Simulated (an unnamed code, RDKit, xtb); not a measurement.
# C6H7B2F: ranking a sample of isomers

Which of a sample of isomers of C6H7B2F is the most stable in the gas at 298.15 K, and what are its properties? The sample is small against all isomers, and the most stable one of this formula need not be in it.

The funnel: GFN2-xTB relaxations, single points with a density functional, relaxations at PBE0-D3(BJ)/def2-SVP, harmonic vibrations (at GFN2-xTB), and a last energy at a higher level. All values are calculated.

## (1) Possible bonding patterns

Isomers were taken from a list of plausible structures; this is a sample, not all of them. That gives 7 candidates.

```csv
label,SMILES,spin
c090,C=C(F)C1=CBC=CB1,singlet
c311,C=CC1=CBC=CB1F,singlet
c349,C=CB1C=CB(F)C=C1,singlet
c492,CBCC#CC#CBF,singlet
c544,C=CB1C=CBC(F)=C1,singlet
c774,F/C=C/C1=CBC=CB1,singlet
c939,F/C=C\C1=CBC=CB1,singlet
```

Candidates are built by distance geometry, with a force field where one applies, in up to four conformers (letters a to d).

## (2) Cheap relaxation of all starts

All 11 starts are relaxed the same way. One of them, c544a (taken from a list of plausible isomers, embedded by distance geometry and UFF), in full:

start.xyz

```xyz
16
c544a
C      2.638229    -1.385220     2.594009
C      2.649843    -1.205418     1.261326
C      1.502806    -0.544118    -1.134240
C      0.523645    -0.154709    -1.873142
C     -1.053735     0.069857     0.333859
C     -0.019976    -0.291699     1.044936
B      1.389536    -0.713657     0.425646
B     -0.882106     0.288966    -1.246261
F     -2.155624     0.478993     0.907927
H      1.737514    -1.149604     3.177926
H      3.499978    -1.708140     3.104587
H      3.568755    -1.434803     0.709674
H      2.468288    -0.833958    -1.631605
H      0.628123    -0.045267    -2.978095
H     -1.826202     0.648521    -1.941127
H     -0.156791    -0.383613     2.145757
```

On the command line:

```console
xtb start.xyz --gfn 2 --opt
```

Log, shortened:

```text
* xtb version 6.7.1
[...]
          :  # basis functions                  43          :
[...]
          :  # electrons                        44          :
[...]
          :  Hamiltonian                  GFN2-xTB          :
[...]
          :  net charge                          0          :
          :  unpaired electrons                  0          :
[...]
   *** convergence criteria satisfied after 14 iterations ***
[...]
   *** GEOMETRY OPTIMIZATION CONVERGED AFTER 8 ITERATIONS ***
[...]
   *** convergence criteria satisfied after 3 iterations ***
[...]
         ::                     SUMMARY                     ::
         :::::::::::::::::::::::::::::::::::::::::::::::::::::
         :: total energy             -23.498524274532 Eh    ::
         :: gradient norm              0.000924626952 Eh/a0 ::
         :: HOMO-LUMO gap              1.677828779360 eV    ::
         ::.................................................::
         :: SCC energy               -23.833242812261 Eh    ::
         :: -> isotropic ES            0.048395545952 Eh    ::
         :: -> anisotropic ES          0.003987406367 Eh    ::
         :: -> anisotropic XC          0.008549142637 Eh    ::
         :: -> dispersion             -0.011167377332 Eh    ::
         :: repulsion energy           0.334718537729 Eh    ::
         :: add. restraining           0.000000000000 Eh    ::
         :: total charge              -0.000000000000 e     ::
         :::::::::::::::::::::::::::::::::::::::::::::::::::::
[...]
        22        2.0000           -0.3937713             -10.7151 (HOMO)
        23                         -0.3321122              -9.0372 (LUMO)
[...]
     #   Z          covCN         q      C6AA      α(0)
     1   6          2.834    -0.060    29.493     8.899
     2   6          2.808    -0.097    30.433     9.038
     3   6          2.811    -0.092    30.292     9.017
     4   6          2.811    -0.101    30.521     9.051
     5   6          2.672     0.093    25.907     8.329
     6   6          2.813    -0.116    30.924     9.111
     7   5          2.715     0.227    18.014     7.115
     8   5          2.749     0.225    17.987     7.098
     9   9          0.786    -0.239    11.641     4.030
    10   1          0.926     0.048     2.342     2.393
    11   1          0.926     0.042     2.423     2.434
    12   1          0.925     0.033     2.538     2.491
    13   1          0.925     0.030     2.585     2.515
    14   1          0.925     0.030     2.586     2.515
[...]
molecular dipole:
                 x           y           z       tot (Debye)
 q only:        0.944      -0.302      -0.146
   full:        1.064      -0.354      -0.042       2.852
molecular quadrupole (traceless):
[...]
          | TOTAL ENERGY              -23.498524274532 Eh   |
          | GRADIENT NORM               0.000924626952 Eh/α |
          | HOMO-LUMO GAP               1.677828779360 eV   |
           -------------------------------------------------
[...]
```

## (3) Distinct minima at GFN2-xTB

11 of the 11 relaxations converged. 11 distinct structures remain:

```csv
label,start,SMILES after,spin,energy (kcal/mol)
c311a,drawn,C=CC1=CBC=CB1F,singlet,0.0
c349a,drawn,C=CB1C=CB(F)C=C1,singlet,8.7
c492b,drawn,CBCC#CC#CBF,singlet,16.4
c492a,drawn,CBCC#CC#CBF,singlet,16.5
c492d,drawn,CBCC#CC#CBF,singlet,16.7
c492c,drawn,CBCC#CC#CBF,singlet,16.8
c090a,drawn,C=C(F)C1=CBC=CB1,singlet,30.4
c774a,drawn,F/C=C/C1=CBC=CB1,singlet,30.5
c774b,drawn,F/C=C/C1=CBC=CB1,singlet,31.2
c939a,drawn,F/C=C\C1=CBC=CB1,singlet,32.8
c544a,drawn,C=CB1C=CBC(F)=C1,singlet,36.4
```

## (4) Screening with a density functional

A choice of the minima (the low ones first, few conformers of a pattern, up to a cap) and the lowest that fell apart get a single point at r2SCAN-D4/def2-SVP on the tight-binding geometry, and one at HF/STO-3G for comparison. The lowest singlets are also tried as triplets at the same geometry (label ending in t). Within 30 kcal/mol but not screened, among others: c492d, c492c. The first, c311a:

input.yaml

```yaml
crystal:
  periodic: [false, false, false]
  atoms:
    - {symbol: C, position_ang: [-1.642285, 1.925682, -1.273242]}
    - {symbol: C, position_ang: [-0.392298, 2.243735, -0.941988]}
    - {symbol: C, position_ang: [0.498488, 1.446404, -0.113527]}
    - {symbol: C, position_ang: [1.662764, 1.999030, 0.324985]}
    - {symbol: C, position_ang: [2.324179, -0.202839, 1.665435]}
    - {symbol: C, position_ang: [1.199589, -0.802989, 1.237784]}
    - {symbol: B, position_ang: [2.613091, 1.285944, 1.309536]}
    - {symbol: B, position_ang: [0.225719, -0.058120, 0.275605]}
    - {symbol: F, position_ang: [-0.765832, -0.749445, -0.272205]}
    - {symbol: H, position_ang: [-2.109935, 1.010227, -0.954553]}
    - {symbol: H, position_ang: [-2.244320, 2.582298, -1.879793]}
    - {symbol: H, position_ang: [0.016899, 3.191239, -1.280008]}
    - {symbol: H, position_ang: [1.873997, 3.018470, 0.010392]}
    - {symbol: H, position_ang: [3.487106, 1.869072, 1.828107]}
    - {symbol: H, position_ang: [3.004978, -0.763444, 2.299161]}
    - {symbol: H, position_ang: [0.990866, -1.829224, 1.524687]}
basis:
  gaussian:
    orbitals: def2-SVP
hamiltonian:
  xc: {name: r2SCAN}
  dispersion: d4
scf:
  lower_state_search: "off"
```

On the command line:

```console
dft run input.yaml --threads 4 --pin off --max-ram 7830MiB --events-out events.jsonl --progress --plain --runs-dir runs
```

Log, shortened:

```text
Warning: RAYON_NUM_THREADS=4 ignored (pool sized by the plan → 4); use --threads N
Functional definition: r2SCAN
  name "r2SCAN"
[...]
1810 factors; their error is unknown
[...]
mean field -10391.89976077 eV, -381.8952723255 hartree, gradient 4.5e-6 eV, S^2 0.000000; 0 other end points of the search recorded, 0 dependent functions left out
reference -10391.89977283 eV, -381.8952727690 hartree; 31, 31 occupied and 130, 130 virtual orbitals, 1810 factors
Total energy: -10392.01526009 eV, -381.8995168472 hartree
Checks for a lower state left out: stability, starts, cluster_reference, orbital_swaps, neighbouring_geometries, increment
```

Wall time 2.6 s (4 threads of Arm Neoverse V1, shared host); peak memory 0.22 GiB.

Relative energies in kcal/mol, each column from its lowest structure that stays in one piece:

```csv
label,SMILES,spin,GFN2-xTB,HF/STO-3G,r2SCAN-D4/def2-SVP
c349a,C=CB1C=CB(F)C=C1,singlet,8.7,0.0,0.0
c311a,C=CC1=CBC=CB1F,singlet,0.0,7.3,7.1
c311at,C=CC1=CBC=CB1F,triplet,–,–,46.5
c492b,CBCC#CC#CBF,singlet,16.4,45.7,52.9
c492a,CBCC#CC#CBF,singlet,16.5,45.7,53.1
c349at,C=CB1C=CB(F)C=C1,triplet,–,–,54.4
c492bt,CBCC#CC#CBF,triplet,–,–,126.1
```

Measured from c349a, GFN2-xTB misplaces c492a by 45 kcal/mol against r2SCAN-D4/def2-SVP, so minima dropped on its energies alone could hide the lowest isomer.

## (5) Third filter: density-functional geometries

3 candidates are relaxed at PBE0-D3(BJ)/def2-SVP (chosen among the lowest in one piece, with other spins of them). The first, c349a:

input.yaml

```yaml
crystal:
  periodic: [false, false, false]
  atoms:
    - symbol: C
      position_ang: [0.218088, 2.662685, -0.612293]
    - symbol: C
      position_ang: [0.598243, 2.048853, 0.510163]
    - symbol: C
      position_ang: [1.573713, 0.038599, 2.002183]
    - symbol: C
      position_ang: [2.095488, -1.193434, 2.135793]
    - symbol: C
      position_ang: [1.958340, -1.511793, -0.534327]
    - symbol: C
      position_ang: [1.437807, -0.277309, -0.651117]
    - symbol: B
      position_ang: [1.195052, 0.620463, 0.602799]
    - symbol: B
      position_ang: [2.329659, -2.073690, 0.871296]
    - symbol: F
      position_ang: [2.840429, -3.294869, 0.989490]
    - symbol: H
      position_ang: [0.302726, 2.187480, -1.576114]
    - symbol: H
      position_ang: [-0.192447, 3.661701, -0.621908]
    - symbol: H
      position_ang: [0.473495, 2.608540, 1.433142]
    - symbol: H
      position_ang: [1.418963, 0.636962, 2.896291]
    - symbol: H
      position_ang: [2.350357, -1.569026, 3.121968]
    - symbol: H
      position_ang: [2.118349, -2.114813, -1.422802]
    - symbol: H
      position_ang: [1.190814, 0.082573, -1.645322]
basis:
  gaussian:
    orbitals: def2-SVP
magnetization:
  spin_polarized: false
hamiltonian:
  xc: pbe0
  dispersion: d3bj
scf:
  lower_state_search: "off"
relax:
  f_tol: 0.006
```

On the command line:

```console
dft run input.yaml --threads 4 --pin off --max-ram 7830MiB --events-out events.jsonl --progress --plain --runs-dir runs
```

Log, shortened:

```text
Warning: RAYON_NUM_THREADS=4 ignored (pool sized by the plan → 4); use --threads N
[...]
Functional definition: PBE0
  name "PBE0"
[...]
1859 factors; integrals over basis functions are off by at most 3.4e-4 eV
[...]
mean field -10386.13862736 eV, -381.6835545779 hartree, gradient 4.0e-6 eV, S^2 0.000000; 0 other end points of the search recorded, 0 dependent functions left out
[...]
reference -10386.13865829 eV, -381.6835557147 hartree; 31, 31 occupied and 130, 130 virtual orbitals, 1859 factors
relax step   1: F+E_penalty+E_count = -10386.51014992 eV  Δ(F+E_penalty+E_count) = +0.000e0 eV  max|allowed force component| = 5.881e-1 eV/Å  Δτ_max = 0.0000 Å  (17 SCF iters, accepted)
[...]
relax step   5: F+E_penalty+E_count = -10386.55521739 eV  Δ(F+E_penalty+E_count) = -2.549e-5 eV  max|allowed force component| = 6.572e-3 eV/Å  Δτ_max = 0.0050 Å  (14 SCF iters, accepted)
[...]
Atom 7 at     2.321689    -2.057699     0.862892 Å, force    -0.000299     0.000427     0.000226 eV/Å
Atom 8 at     2.834816    -3.283038     0.970888 Å, force     0.000239    -0.000123    -0.000107 eV/Å
Atom 9 at     0.334473     2.132584    -1.587570 Å, force     0.000317     0.000024    -0.000235 eV/Å
Atom 10 at    -0.194298     3.652336    -0.662682 Å, force    -0.000060     0.000306     0.000275 eV/Å
Atom 11 at     0.454956     2.634118     1.451080 Å, force    -0.000552     0.000435    -0.000978 eV/Å
Atom 12 at     1.422046     0.646993     2.931145 Å, force     0.000011    -0.000079    -0.000288 eV/Å
Atom 13 at     2.366178    -1.601271     3.139911 Å, force     0.000094     0.000135     0.000149 eV/Å
Atom 14 at     2.113379    -2.118393    -1.446097 Å, force     0.000002     0.000001    -0.000073 eV/Å
Atom 15 at     1.174344     0.115018    -1.658134 Å, force    -0.000093    -0.000049     0.000032 eV/Å
Dipole moment:    -0.180144     0.410783    -0.104611 e Å
Checks for a lower state left out: stability, starts, cluster_reference, orbital_swaps, neighbouring_geometries, increment
```

Wall time 18 s (4 threads of Arm Neoverse V1, shared host); peak memory 0.48 GiB.

Energy change by step (eV): 0.0000, -0.0420, -0.0440, -0.0450, -0.0451, -0.0451.

After the run. Bond lengths: C1–C2 1.346 Å, C3–C4 1.351 Å, C5–C6 1.351 Å, C2–B7 1.553 Å, C3–B7 1.572 Å, C6–B7 1.573 Å, C4–B8 1.563 Å, C5–B8 1.563 Å, B8–F9 1.333 Å, C1–H10 1.095 Å, C1–H11 1.096 Å, C2–H12 1.099 Å, C3–H13 1.099 Å, C4–H14 1.098 Å, C5–H15 1.098 Å, C6–H16 1.098 Å. Some angles: C1–C2–B7 124.0°, C3–C4–B8 118.8°, C4–C3–B7 121.2°, C5–C6–B7 120.7°, C6–C5–B8 119.3°, C2–B7–C3 119.3°, C2–B7–C6 121.9°, C3–B7–C6 118.8°, C4–B8–C5 121.2°, C4–B8–F9 119.4°.

## (6) After refinement

```csv
label,spin,r2SCAN-D4/def2-SVP (kcal/mol),"PBE0-D3(BJ)/def2-SVP, relaxed (kcal/mol)",time
c349a,singlet,0.0,0.0,18 s
c311a,singlet,7.1,6.9,39 s
c311at,triplet,46.5,40.6,1.9 min
```

c349a: Bond lengths: C1–C2 1.346 Å, C3–C4 1.351 Å, C5–C6 1.351 Å, C2–B7 1.553 Å, C3–B7 1.572 Å, C6–B7 1.573 Å, C4–B8 1.563 Å, C5–B8 1.563 Å, B8–F9 1.333 Å, C1–H10 1.095 Å, C1–H11 1.096 Å, C2–H12 1.099 Å, C3–H13 1.099 Å, C4–H14 1.098 Å, C5–H15 1.098 Å, C6–H16 1.098 Å. Some angles: C1–C2–B7 124.0°, C3–C4–B8 118.8°, C4–C3–B7 121.2°, C5–C6–B7 120.7°, C6–C5–B8 119.3°, C2–B7–C3 119.3°, C2–B7–C6 121.9°, C3–B7–C6 118.8°, C4–B8–C5 121.2°, C4–B8–F9 119.4°.

c311a: Bond lengths: C1–C2 1.344 Å, C2–C3 1.460 Å, C3–C4 1.366 Å, C5–C6 1.351 Å, C4–B7 1.553 Å, C5–B7 1.568 Å, C3–B8 1.584 Å, C6–B8 1.564 Å, B8–F9 1.333 Å, C1–H10 1.091 Å, C1–H11 1.093 Å, C2–H12 1.098 Å, C4–H13 1.099 Å, B7–H14 1.211 Å, C5–H15 1.098 Å, C6–H16 1.099 Å. Some angles: C1–C2–C3 127.2°, C2–C3–C4 119.9°, C2–C3–B8 124.2°, C4–C3–B8 116.0°, C3–C4–B7 122.7°, C5–C6–B8 119.7°, C6–C5–B7 119.6°, C4–B7–C5 119.9°, C3–B8–C6 122.1°, C3–B8–F9 120.4°.

c311at: Bond lengths: C1–C2 1.389 Å, C2–C3 1.403 Å, C3–C4 1.472 Å, C5–C6 1.373 Å, C4–B7 1.531 Å, C5–B7 1.544 Å, C3–B8 1.551 Å, C6–B8 1.540 Å, B8–F9 1.348 Å, C1–H10 1.091 Å, C1–H11 1.092 Å, C2–H12 1.099 Å, C4–H13 1.099 Å, B7–H14 1.210 Å, C5–H15 1.099 Å, C6–H16 1.099 Å. Some angles: C1–C2–C3 126.7°, C2–C3–C4 117.6°, C2–C3–B8 125.8°, C4–C3–B8 116.5°, C3–C4–B7 123.0°, C5–C6–B8 121.8°, C6–C5–B7 122.0°, C4–B7–C5 117.0°, C3–B8–C6 119.7°, C3–B8–F9 120.9°.

(Part 1 of 2 ends here.)
